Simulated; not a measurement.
# Monolayer W2CF2 (M2XT2-hcp type, a generated structure): simulated STM, part 2 of 3

Aim: relax monolayer W2CF2 (M2XT2-hcp type, a generated structure), then simulate its STM images at several biases.

DFT PBE+D3(BJ), scalar-relativistic, plane waves, PAW.

## Step 4: Relaxing the atoms

The input, input.yaml:

```yaml
crystal:
  lattice:
    - [2.9591383534, 0.0, 0.0]
    - [-1.4795691767, 2.5626889874, 0.0]
    - [0.0, 0.0, 25.526218922]
  atoms:
    - { symbol: W, position: [0.3333333333, 0.6666666667, 0.5476904341] }
    - { symbol: W, position: [0.6666666667, 0.3333333333, 0.4523095667] }
    - { symbol: C, position: [0.0, 0.0, 0.5000000013] }
    - { symbol: F, position: [0.0, 0.0, 0.608245936] }
    - { symbol: F, position: [0.0, 0.0, 0.391754064] }
basis:
  ecutwfc: 600.0
  fft_grid_basis: typed
kpoints:
  mp_grid: { grid: [12, 12, 1] }
hamiltonian:
  xc: pbe
  dispersion: d3bj
  pseudopotentials: { kind: paw }
scf:
  occupations: { method: gaussian, width: 0.05 }
output:
  forces: true
  eigenvalues: true
efield:
  axis: 3
  dipole_correction: true
  ramp_width: 0.04
relax:
  adjacent_minimum: "off"
  f_tol: 0.04
  max_steps: 40
```

Started as:

```bash
$ dft run input.yaml --threads 1 --pin off --max-ram 2211MiB --backend cpu --events-out ev --progress --plain --runs-dir out
```

What it wrote:

```text
Warning: RAYON_NUM_THREADS=1 ignored (pool sized by the plan → 1); use --threads N
Engine: dft, aarch64-unknown-linux-gnu
Pseudopotentials: kind: paw
Pseudopotential: W, paw, valence charge 14, recommended cutoff 420 eV (normal), W.paw
Pseudopotential: C, paw, valence charge 4, recommended cutoff 420 eV (normal), C.paw
Pseudopotential: F, paw, valence charge 7, recommended cutoff 420 eV (normal), F.paw
Functional definition: PBE
  parameter kappa = 0.804
  parameter beta = 0.06672455060314922
  exchange = pbe_x(kappa = kappa, mu = beta*pi^2/3)
  correlation = pbe_c(beta = beta)
Crystal: 5 atoms, lattice volume = 193.574 Å³
Basis set: ecut = 600 eV, 6371 PW (Γ), exchange–correlation on 48×48×432 points (8 copies of the dense FFT grid, shifted against one another)
Bands: 28, of which v1, the nominal top of the filled ones, is band 23 counted from 1 (22 counted from 0)
Symmetry: 6 space group operations
k-points: 19 of 144 (time reversal used)
Non-local potential: W, projectors of the file, l = 0: 3, l = 1: 2, l = 2: 2, l = 3: 1
Non-local potential: C, projectors of the file, l = 0: 2, l = 1: 2, l = 2: 1
Non-local potential: F, projectors of the file, l = 0: 2, l = 1: 2, l = 2: 1
PAW form: soft (Blöchl's): semilocal exchange-correlation on the pseudo side does not see the compensation charge
PAW one-centre angular grid: W, 590 points (default); XC on 64 Gauss nodes
PAW one-centre angular grid: C, 110 points (default); XC on 64 Gauss nodes
PAW one-centre angular grid: F, 110 points (default); XC on 64 Gauss nodes
Initial density: superposition of atomic densities (neutral atoms: chi_scale 0, normalization atom), corrected by the library's trained network
Initial wavefunctions: pseudopotential atomic-orbital guess
Functional: x = pbe(κ = 0.804, μ = 0.2195149727645171), c = pbe(β = 0.06672455060314922)
SCF iter   1: F=—  HF=-22636.689546 eV  |F-HF|=—  |Δ(HF+E_count)|=         —  Δρ=5.60e-3  dr2=3.32e-2  ethr=1.77e-3  p=0.000 e·Å  D=1.02e-8 V/Å  ΔV_dip=-0.00 eV  dr2_dipole=7.60e-8  V_vac-E_F(+/−)=5.40/5.40 eV  ⟨swp⟩=9.3  Hψ=3021  notcnv=0
efield: sawtooth ramp at fractional position 0.9800 (placed from the atoms, in the widest stretch of the axis that holds none; the zero of the levels goes with the place), width 0.0400; the density the first Hamiltonian is built on has a dipole p = 0.000 e·Å; the dipole correction subtracts the counter field D = 1.02e-8 V/Å, which shifts the + side's vacuum level by -0.00 eV against the − side's; the planar-averaged density in the ramp window peaks in size at 5.7e-6 e/Å³
preconditioner: auto → LDOS  [metal: Δε(μ)=0.051 eV  Ē_g=10.466 eV  σ=0.050 eV  W_gap=0.46  n_scr=16 (ndim 8)  ℏωp=14.6 eV  f_vac=0.692  D(μ)=3.62/eV (n_scr^D=14)  β→1.0]
SCF iter   2: F=—  HF=-22636.690655 eV  |F-HF|=—  |Δ(HF+E_count)|=   1.11e-3  Δρ=2.20e-3  dr2=6.76e-3  ethr=7.22e-5  p=0.000 e·Å  D=4.48e-6 V/Å  ΔV_dip=-0.00 eV  dr2_dipole=5.47e-9  V_vac-E_F(+/−)=5.49/5.49 eV  ⟨swp⟩=2.4  Hψ=1249  notcnv=0  defer=15
SCF iter   3: F=—  HF=-22636.688609 eV  |F-HF|=—  |Δ(HF+E_count)|=   2.05e-3  Δρ=4.57e-4  dr2=3.78e-4  ethr=1.47e-5  p=-0.000 e·Å  D=-2.35e-6 V/Å  ΔV_dip=0.00 eV  dr2_dipole=9.32e-9  V_vac-E_F(+/−)=5.46/5.46 eV  ⟨swp⟩=2.9  Hψ=1076  notcnv=0  defer=15
SCF iter   4: F=—  HF=-22636.688620 eV  |F-HF|=—  |Δ(HF+E_count)|=   1.09e-5  Δρ=1.45e-4  dr2=5.33e-5  ethr=8.22e-7  p=-0.000 e·Å  D=-4.05e-7 V/Å  ΔV_dip=0.00 eV  dr2_dipole=1.59e-9  V_vac-E_F(+/−)=5.45/5.45 eV  ⟨swp⟩=3.3  Hψ=1075  notcnv=0  defer=15
iter 5 did not close the SCF: its close was put off for the readings that it lacked (scf_convergence_deferred on its scf_iter line)
SCF iter   5: F=-22636.688624 eV  HF=-22636.688627 eV  |F-HF|=2.88e-6  |Δ(HF+E_count)|=   7.34e-6  Δρ=5.42e-5  dr2=1.16e-5  ethr=1.16e-7  p=-0.000 e·Å  D=-1.78e-6 V/Å  ΔV_dip=0.00 eV  dr2_dipole=3.91e-10  V_vac-E_F(+/−)=5.45/5.45 eV  ⟨swp⟩=2.1  Hψ=744  notcnv=0  defer=15
SCF iter   6: F=-22636.688631 eV  HF=-22636.688631 eV  |F-HF|=1.56e-7  |Δ(HF+E_count)|=   3.75e-6  Δρ=2.68e-5  dr2=1.69e-6  ethr=2.53e-8  p=-0.000 e·Å  D=-7.44e-7 V/Å  ΔV_dip=0.00 eV  dr2_dipole=1.05e-12  V_vac-E_F(+/−)=5.44/5.44 eV  ⟨swp⟩=8.7  Hψ=2616  notcnv=0
SCF 1 converged in 6 iterations: F = -22636.688631 eV  dr2 = 1.69e-6
relax step   1: F+E_penalty+E_count = -22636.68863075 eV  Δ(F+E_penalty+E_count) = +0.000e0 eV  max|allowed force component| = 8.756e-3 eV/Å  Δτ_max = 0.0000 Å  (6 SCF iters, dr2 threshold 4.00e-5 eV, accepted)
Initial density: handed on by an earlier stage of this run
Initial wavefunctions: those handed on with the density
iter 1 solved again at ethr=3.66e-9 eV; its pass at ethr=3.10e-3 eV (dr2=1.69e-6 eV) is discarded
SCF iter   1: F=—  HF=-22636.688643 eV  |F-HF|=—  |Δ(HF+E_count)|=         —  Δρ=2.68e-5  dr2=1.68e-6  ethr=3.66e-9  p=-0.000 e·Å  D=-7.44e-7 V/Å  ΔV_dip=0.00 eV  dr2_dipole=6.80e-13  V_vac-E_F(+/−)=5.44/5.44 eV  ⟨swp⟩=1.0  Hψ=1520  notcnv=0
efield: sawtooth ramp at fractional position 0.9800 (handed on by an earlier solve), width 0.0400; the density the first Hamiltonian is built on has a dipole p = -0.000 e·Å; the dipole correction subtracts the counter field D = -7.44e-7 V/Å, which shifts the + side's vacuum level by +0.00 eV against the − side's; the planar-averaged density in the ramp window peaks in size at 5.8e-7 e/Å³
preconditioner: auto → LDOS  [metal: Δε(μ)=0.025 eV  Ē_g=10.475 eV  σ=0.050 eV  W_gap=0.26  n_scr=16 (ndim 8)  ℏωp=14.6 eV  f_vac=0.694  D(μ)=4.13/eV (n_scr^D=14)  β→1.0]
SCF iter   2: F=—  HF=-22636.688631 eV  |F-HF|=—  |Δ(HF+E_count)|=   1.20e-5  Δρ=9.09e-6  dr2=2.55e-7  ethr=3.66e-9  p=-0.000 e·Å  D=-2.30e-7 V/Å  ΔV_dip=0.00 eV  dr2_dipole=9.40e-13  V_vac-E_F(+/−)=5.44/5.44 eV  ⟨swp⟩=2.1  Hψ=737  notcnv=0
SCF iter   3: F=—  HF=-22636.688632 eV  |F-HF|=—  |Δ(HF+E_count)|=   5.19e-7  Δρ=7.77e-6  dr2=1.67e-7  ethr=2.17e-10  p=-0.000 e·Å  D=-6.17e-8 V/Å  ΔV_dip=0.00 eV  dr2_dipole=5.39e-15  V_vac-E_F(+/−)=5.44/5.44 eV  ⟨swp⟩=7.9  Hψ=2704  notcnv=0
SCF iter   4: F=-22636.688632 eV  HF=-22636.688632 eV  |F-HF|=4.47e-8  |Δ(HF+E_count)|=   5.75e-8  Δρ=1.94e-6  dr2=5.28e-9  ethr=2.17e-10  p=-0.000 e·Å  D=-8.58e-9 V/Å  ΔV_dip=0.00 eV  dr2_dipole=8.94e-15  V_vac-E_F(+/−)=5.44/5.44 eV  ⟨swp⟩=4.2  Hψ=2435  notcnv=0
SCF 2 converged in 4 iterations: F = -22636.688632 eV  dr2 = 5.28e-9
relax step   2: F+E_penalty+E_count = -22636.68863204 eV  Δ(F+E_penalty+E_count) = -1.293e-6 eV  max|allowed force component| = 9.153e-3 eV/Å  Δτ_max = 0.0000 Å  (4 SCF iters, accepted)
SCF converged after 4 iterations
Free energy (F): -22636.688632 eV
Harris-Foulkes:  -22636.688632 eV  (|F-HF|=4.47e-8)
Internal energy: -22636.683467 eV  (E = F + TS)
E sigma→0 (E₀):  -22636.686049 eV
Entropy (-TS):   -0.005165 eV (-1.033 meV/atom)
Fermi energy:    0.889453 eV
Dipole field:    D = 0.000000 V/Å  (p = 0.000000 e·Å, saw-weighted, corrected)
Work function:   Φ+ = 5.4437 eV   Φ− = 5.4437 eV
Levels:          The Fermi level and band energies are counted from a zero that moves with the ramp; work functions are not
--- Per-component energies (eV) ---
  E_band       = -992.146705
  E_kinetic    = 1406.779445
  E_local      = -62748.241452  (includes V_loc(G=0)·N_el)
  E_nonlocal   = 175.696684
  E_hartree    = 30652.084896
  E_xc         = -741.684344
  E_vxc        = -741.990815  (∫ρ·V_xc dr)
  E_paw        = -17624.918941  (= ΣΔE_a)
  E_vpaw       = -388.557739  (= ΣTr[D̂ρ^β])
  E_aug_tail   = 0.000805  (compensation charges beyond the density's cutoff)
  E_efield     = 0.000000  (sawtooth field / dipole correction)
  E_vefield    = -0.000000  (∫n·V_field dr)
  E_ewald      = 26244.745103
  E_disp       = -1.145665  (pairwise vdW)
  E_smearing   = -0.005165  (= −TS)
  E_closure    = -0.000000  (closes the sum)
  Σ components = -22636.688632   (vs F -22636.688632, Δ=0.00e0)
--- Forces (eV/Å), atoms counted from 1 ---
  atom   1  W      0.00000000     0.00000000    -0.00915309
  atom   2  W     -0.00000000    -0.00000000     0.00915349
  atom   3  C      0.00000000    -0.00000000    -0.00000008
  atom   4  F      0.00000000    -0.00000000    -0.00061392
  atom   5  F      0.00000000     0.00000000     0.00061381
  max |Σ_I F_I| component: 2.10e-7 eV/Å
--- Band table (eV; the first three rows and the last of 19) ---
  k-point 0: bands = ["-74.2831", "-74.2492", "-39.0112", "-38.5463", "-38.2031", "-38.2031", "-38.1564", "-38.1564", "-24.2647", "-24.2407", "-13.6683", "-8.7315", "-6.0286", "-5.2660", "-5.2660", "-5.1850", "-5.1850", "-4.7002", "-4.4296", "-4.4296", "-1.9234", "-0.5745", "-0.5745", "0.7738", "0.7738", "2.0816", "2.2542", "2.2542"]
  k-point 1: bands = ["-74.2796", "-74.2467", "-38.9979", "-38.5476", "-38.2498", "-38.2176", "-38.2015", "-38.1636", "-24.2441", "-24.2236", "-13.5599", "-8.5416", "-6.0665", "-5.4873", "-5.3524", "-5.2231", "-5.1883", "-4.7137", "-4.5692", "-4.4813", "-1.8172", "-0.9740", "-0.3992", "0.5025", "0.7728", "2.1637", "2.3378", "2.3810"]
  k-point 2: bands = ["-74.2697", "-74.2397", "-38.9618", "-38.5597", "-38.3687", "-38.3210", "-38.2552", "-38.1850", "-24.1895", "-24.1773", "-13.2697", "-8.0527", "-6.1614", "-6.0411", "-5.7083", "-5.2358", "-5.1724", "-5.0780", "-4.6012", "-4.5304", "-1.9948", "-1.2908", "0.1205", "0.2025", "0.8893", "2.0895", "2.6432", "2.8005"]
  k-point 18: bands = ["-74.2144", "-74.2144", "-38.7675", "-38.7643", "-38.7643", "-38.6127", "-38.5022", "-38.5022", "-23.9575", "-23.9540", "-11.9075", "-7.2791", "-7.2791", "-6.3553", "-6.3340", "-6.3340", "-6.1107", "-5.3801", "-5.3801", "-4.4803", "-1.0206", "-1.0206", "1.0961", "2.0513", "2.0513", "2.6608", "4.1040", "4.1040"]
--- Relaxed structure (2 steps of the walk, 2 accepted, 0 SCFs on fresh bases) ---
  F+E_penalty+E_count = -22636.68863204 eV   max|allowed force component| = 9.153e-3 eV/Å
  atoms:
    - { symbol: W, position: [0.33333333333333337, 0.6666666666666669, 0.5476904341000001] }
    - { symbol: W, position: [0.6666666666666667, 0.3333333333333333, 0.45230956670000005] }
    - { symbol: C, position: [0.0, 0.0, 0.5000000013000001] }
    - { symbol: F, position: [0.0, 0.0, 0.6082459360000001] }
    - { symbol: F, position: [0.0, 0.0, 0.391754064] }
```

Wall time 59 s (1 thread of Arm Neoverse N1, shared host); peak memory 0.51 GiB.

Relaxation path:

| step | E - E(step 1) (eV/cell) | largest force component (eV/Å) |
| --- | --- | --- |
| 1 | 0.0000 | 0.0088 |
| 2 | 0.0000 | 0.0092 |

Step 1 is the start.

From the log: work function 5.44 eV.

(Continued in part 3 of 3.)
